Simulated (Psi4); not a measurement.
# CH5AlO2 (SMILES C[Al](O)O): B3LYP/6-31G(d) (Cartesian functions)

What is the vertical singlet–triplet gap of CH5AlO2 at B3LYP/6-31G* (Cartesian functions)? 

The results are computed with Psi4 1.11.

**1. The system as given**

CH5AlO2: 9 atoms, total charge 0, spin state singlet. SMILES: `C[Al](O)O`. The shape is that of a PBE0-D4/def2-TZVP optimisation. This is one conformer, not always the lowest.

Bond lengths: C1–Al2 1.933 Å, Al2–O3 1.698 Å, Al2–O4 1.698 Å, C1–H5 1.093 Å, C1–H6 1.092 Å, C1–H7 1.094 Å, O3–H8 0.954 Å, O4–H9 0.955 Å. Some angles: C1–Al2–O3 118.6°, C1–Al2–O4 119.1°, O3–Al2–O4 122.3°, Al2–C1–H5 111.1°, Al2–C1–H6 111.7°, Al2–C1–H7 110.8°, Al2–O3–H8 125.6°, Al2–O4–H9 125.4°, H5–C1–H6 108.4°, H5–C1–H7 106.8°.

**2. Energy and gradient at B3LYP/6-31G(d) (Cartesian functions)**

File calc.inp:

```
memory 2200 mb

molecule {
  C     -0.025110     1.109820    -1.034090
  Al    -0.001290    -0.302910     0.285630
  O      0.957740    -1.672870    -0.006720
  O     -0.933740    -0.131550     1.694140
  H     -0.226970     0.712350    -2.032300
  H     -0.780650     1.863510    -0.803740
  H      0.945840     1.611200    -1.084700
  H      1.048330    -2.422320     0.577320
  H     -0.984140    -0.767250     2.404460
  symmetry c1
  no_reorient
  no_com
}

set basis 6-31G*
set reference rks
set puream false
set e_convergence 1e-09
set d_convergence 1e-08
set scf_type pk
set dft_radial_points 99
set dft_spherical_points 590

e, wfn = gradient("b3lyp", return_wfn=True)
oeprop(wfn, "QUADRUPOLE", "LOWDIN_CHARGES", "MAYER_INDICES")
```

Run with:

```console
psi4 -n 1 calc.inp calc.out
```

calc.out:

```text
[...]
  Running in c1 symmetry.
[...]
  Nuclear repulsion =  158.332931051724785
[...]
  Multiplicity = 1
[...]
  Nalpha       = 20
  Nbeta        = 20
[...]
    Number of basis functions: 74
[...]
   @RKS iter   1:  -433.50356721189695   -3.41629e-01   1.62614e-02 DIIS/ADIIS
[...]
   @RKS iter  11:  -434.10200065036275   -1.19371e-12   1.15428e-09 DIIS
[...]
    Orbital Energies [Eh]
    ---------------------
    Doubly Occupied:
       1A    -56.025323     2A    -19.125658     3A    -19.125454
       4A    -10.151997     5A     -4.116434     6A     -2.673234
       7A     -2.668769     8A     -2.665778     9A     -0.967521
      10A     -0.958498    11A     -0.671273    12A     -0.502990
      13A     -0.482322    14A     -0.387339    15A     -0.385227
      16A     -0.351293    17A     -0.319181    18A     -0.305347
      19A     -0.299020    20A     -0.298088
[...]
  @RKS Final Energy:  -434.10200065036275
   => Energetics <=
    Nuclear Repulsion Energy =            158.3329310517247848
    One-Electron Energy =                -914.8760230429124931
    Two-Electron Energy =                 357.4007865485331763
    DFT Exchange-Correlation Energy =     -34.9596952077082506
    Empirical Dispersion Energy =           0.0000000000000000
    VV10 Nonlocal Energy =                  0.0000000000000000
    Total Energy =                       -434.1020006503627542
[...]
  -Total Gradient:
     Atom            X                  Y                   Z
    ------   -----------------  -----------------  -----------------
       1       -0.000327855318    -0.000861988288     0.001043304971
       2        0.000177895330    -0.003336290087     0.003064272214
       3       -0.004735659760     0.000756806072     0.007350970126
       4        0.004957506158    -0.007161835284    -0.001367667385
       5        0.000646974806     0.000396513878     0.001946202606
       6        0.001359051166    -0.001595505987    -0.000026187447
       7       -0.001653311637    -0.001228674220     0.000126426134
       8       -0.000893334038     0.007076211078    -0.005469608634
       9        0.000469789281     0.005964483980    -0.006680709778
[...]
 Multipole Moments:
 ------------------------------------------------------------------------------------
     Multipole            Electronic (a.u.)      Nuclear  (a.u.)        Total (a.u.)
 ------------------------------------------------------------------------------------
 L = 1.  Multiply by 2.5417464519 to convert [e a0] to [Debye]
 Dipole X            :         -0.0267724            0.0509848            0.0242124
 Dipole Y            :         19.6942852          -20.2517791           -0.5574939
 Dipole Z            :        -18.5088129           19.0277468            0.5189340
 Magnitude           :                                                    0.7620224
 L = 2.  Multiply by 1.3450342976 to convert [e a0^2] to [Debye ang]
 Quadrupole XX       :        -87.4005006           64.0647799          -23.3357207
 Quadrupole XY       :         51.2509949          -49.5437281            1.7072668
[...]
```

Wall time 24 s (1 thread of Intel Xeon Platinum 8259CL at 2.50GHz (Skylake/Cascade Lake), shared host); peak memory 1.1 GiB.

**3. The triplet at the same level**

File calc.py:

```python
import psi4

psi4.set_memory('2200 MB')
psi4.set_num_threads(1)
psi4.set_output_file('output.dat', False)

m = psi4.geometry("""
0 3
C     -0.025110     1.109820    -1.034090
Al    -0.001290    -0.302910     0.285630
O      0.957740    -1.672870    -0.006720
O     -0.933740    -0.131550     1.694140
H     -0.226970     0.712350    -2.032300
H     -0.780650     1.863510    -0.803740
H      0.945840     1.611200    -1.084700
H      1.048330    -2.422320     0.577320
H     -0.984140    -0.767250     2.404460
units angstrom
symmetry c1
""")

psi4.set_options({
    'basis': '6-31G*',
    'reference': 'uks',
    'puream': False,
    'e_convergence': 1e-09,
    'd_convergence': 1e-08,
    'scf_type': 'pk',
    'dft_radial_points': 99,
    'dft_spherical_points': 590,
    'maxiter': 100,
})

energy_value, wavefunction = psi4.gradient("b3lyp", return_wfn=True)
psi4.oeprop(wavefunction, "MULLIKEN_CHARGES", "LOWDIN_CHARGES", "WIBERG_LOWDIN_INDICES")
print('gradient / Eh bohr^-1')
print(energy_value.np.round(6))
print(f'energy = {wavefunction.energy():.10f} Eh')
```

Run with:

```console
python calc.py
```

output.dat, shortened:

```text
[...]
  Running in c1 symmetry.
[...]
  Nuclear repulsion =  158.332931051724813
[...]
  Multiplicity = 3
[...]
  Nalpha       = 21
  Nbeta        = 19
[...]
    Number of basis functions: 74
[...]
   @UKS iter   1:  -433.31592333829423   -1.53985e-01   1.53384e-02 ADIIS/DIIS
[...]
   @UKS iter  31:  -433.85891704438518   -1.21645e-11   5.43725e-09 DIIS
[...]
   @S^2 Observed:                2.007276280E+00
[...]
  @UKS Final Energy:  -433.85891704438518
   => Energetics <=
    Nuclear Repulsion Energy =            158.3329310517248132
    One-Electron Energy =                -913.0894347544040102
    Two-Electron Energy =                 355.7438457185235166
    DFT Exchange-Correlation Energy =     -34.8462590602295279
    Empirical Dispersion Energy =           0.0000000000000000
    VV10 Nonlocal Energy =                  0.0000000000000000
    Total Energy =                       -433.8589170443851799
[...]
 Multipole Moments:
[...]
  -Total Gradient:
     Atom            X                  Y                   Z
    ------   -----------------  -----------------  -----------------
       1       -0.001089763654    -0.029106929970     0.027697708436
       2        0.000820246096    -0.000415581530     0.001317815204
       3       -0.022626988896     0.015890168879     0.038973627223
       4        0.023479428598    -0.037590182437    -0.019361822920
       5        0.002355792600     0.007948155155     0.001359637715
       6        0.004560798938     0.000331647795    -0.005818160810
       7       -0.006008396866     0.001287322219    -0.005208825902
       8       -0.004949049147     0.016693932611    -0.023394218434
       9        0.003458608242     0.024970185538    -0.015578141179
[...]
  Mulliken Charges: (a.u.)
   Center  Symbol    Alpha    Beta     Spin     Total
       1     C     3.44564  3.19868  0.24697 -0.64432
       2    AL     6.80336  5.91930  0.88407  0.27734
       3     O     4.44048  4.06047  0.38001 -0.50094
       4     O     4.43974  4.05930  0.38044 -0.49904
       5     H     0.41098  0.40446  0.00652  0.18456
       6     H     0.40603  0.40273  0.00330  0.19124
       7     H     0.41400  0.40365  0.01035  0.18235
       8     H     0.31910  0.27583  0.04327  0.40508
       9     H     0.32067  0.27560  0.04507  0.40374
   Total alpha = 21.00000, Total beta = 19.00000, Total charge = -0.00000
[...]
```

Standard output:

```text
gradient / Eh bohr^-1
[[-0.00109  -0.029107  0.027698]
 [ 0.00082  -0.000416  0.001318]
 [-0.022627  0.01589   0.038974]
 [ 0.023479 -0.03759  -0.019362]
 [ 0.002356  0.007948  0.00136 ]
 [ 0.004561  0.000332 -0.005818]
 [-0.006008  0.001287 -0.005209]
 [-0.004949  0.016694 -0.023394]
 [ 0.003459  0.02497  -0.015578]]
energy = -433.8589170444 Eh
```

It took 79 s on 1 thread of Intel Xeon Platinum 8259CL at 2.50GHz (Skylake/Cascade Lake), shared host; peak memory 1.1 GiB.

**4. What came out**

Level: B3LYP/6-31G* (Cartesian functions).

| quantity | value |
| --- | --- |
| singlet: total energy | -434.10200 Eh |
| singlet: dipole moment | 1.94 D |
| singlet: HOMO energy | -8.11 eV |
| singlet: LUMO energy | -0.10 eV |
| singlet: HOMO–LUMO gap | 8.01 eV |
| singlet: largest force on an atom | 0.462 eV/Å |
| triplet: total energy | -433.85892 Eh |
| triplet: dipole moment | 0.25 D |
| triplet: HOMO energy (highest over α and β) | -2.05 eV |
| triplet: ⟨S²⟩ | 2.007 |
| triplet: largest force on an atom | 2.487 eV/Å |
| vertical energy of the triplet above the singlet | 6.615 eV |

At this shape the triplet lies 6.61 eV (638 kJ/mol) above the singlet. The largest force (singlet) is 0.46 eV/Å: the shape isn't a stationary point for this species at this level. Mulliken charges (triplet) run from -0.64 on C1 to +0.41 on H8.
